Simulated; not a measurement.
Consider vertical energies of changing the electron count of CH₃BFNO, SMILES NB1OC1F (the DFT code, driven from Python).

The script, `ip_ch3bfno.py`:
```python
'''Vertical ionisation energy and electron affinity of CH3BFNO.'''

import dft as az


def energy_of(molecule, charge=0, unpaired=0):
    calc = (
        molecule.calculation()
        .basis(gaussian='def2-SVPD')
        .functional('pbe')
        .accuracy('medium')
        .scf(lower_state_search='off')
    )
    if charge:
        calc = calc.charge(charge)
    if unpaired:
        calc = calc.spin('collinear', total=unpaired)
    return calc.run(threads=1).report['free_energy_ev']

geometry_ang = [
    ('N', (-0.9892, 1.0911, -0.5285)),
    ('B', (-0.37, -0.1369, -0.0468)),
    ('O', (-0.2066, -1.1389, 1.0365)),
    ('C', (1.0663, -0.7188, 0.4646)),
    ('F', (1.7086, 0.0953, 1.2907)),
    ('H', (-2.0469, 0.9231, -0.6835)),
    ('H', (-0.61, 1.3435, -1.4786)),
    ('H', (1.5397, -1.5155, -0.1101)),
]
ch3bfno = az.Crystal.molecule()
for symbol, xyz in geometry_ang:
    ch3bfno = ch3bfno.atom(symbol, xyz)

# delta-SCF style differences, no relaxation
parent = energy_of(ch3bfno, 0, 0)
cation = energy_of(ch3bfno, 1, 1)
print(f'E(N)   = {parent:.5f} eV')
print(f'E(N-1) = {cation:.5f} eV  (1 unpaired)')
print(f'vertical ionisation energy {cation - parent:.3f} eV')
anion = energy_of(ch3bfno, -1, 1)
print(f'E(N+1) = {anion:.5f} eV  (1 unpaired)')
print(f'vertical electron affinity {parent - anion:.3f} eV' + ('' if anion < parent else ' (unbound in this basis)'))
print(f'fundamental gap IP - EA = {cation + anion - 2 * parent:.3f} eV')
```

What does it cost to change the electron count at this fixed geometry?

At this unrelaxed geometry removing an electron costs 9.29 eV and an added one is unbound in this basis (by 0.53 eV).

The output:

```console
$ python ip_ch3bfno.py
E(N)   = -8001.71728 eV
E(N-1) = -7992.42601 eV  (1 unpaired)
vertical ionisation energy 9.291 eV
E(N+1) = -8001.18489 eV  (1 unpaired)
vertical electron affinity -0.532 eV (unbound in this basis)
fundamental gap IP - EA = 9.824 eV
```

The settings weren't tested for convergence. The geometry is a force-field or estimated start, not a minimum of this method, and the basis set is short of its limit. All parts are taken at fixed geometry, without zero-point energy. At an unrelaxed start these energies can be a whole eV from those at the minimum, and a small affinity can change sign. A negative electron affinity means that the anion is unbound here; its size hangs on the basis and tends to about zero as the basis grows, and so does its part in any gap built on it. Run time: 11 s on 1 thread of Intel(R) Xeon(R) Platinum 8259CL CPU @ 2.50GHz (Skylake/Cascade Lake), with other jobs on the host, peak memory 0.21 GiB.
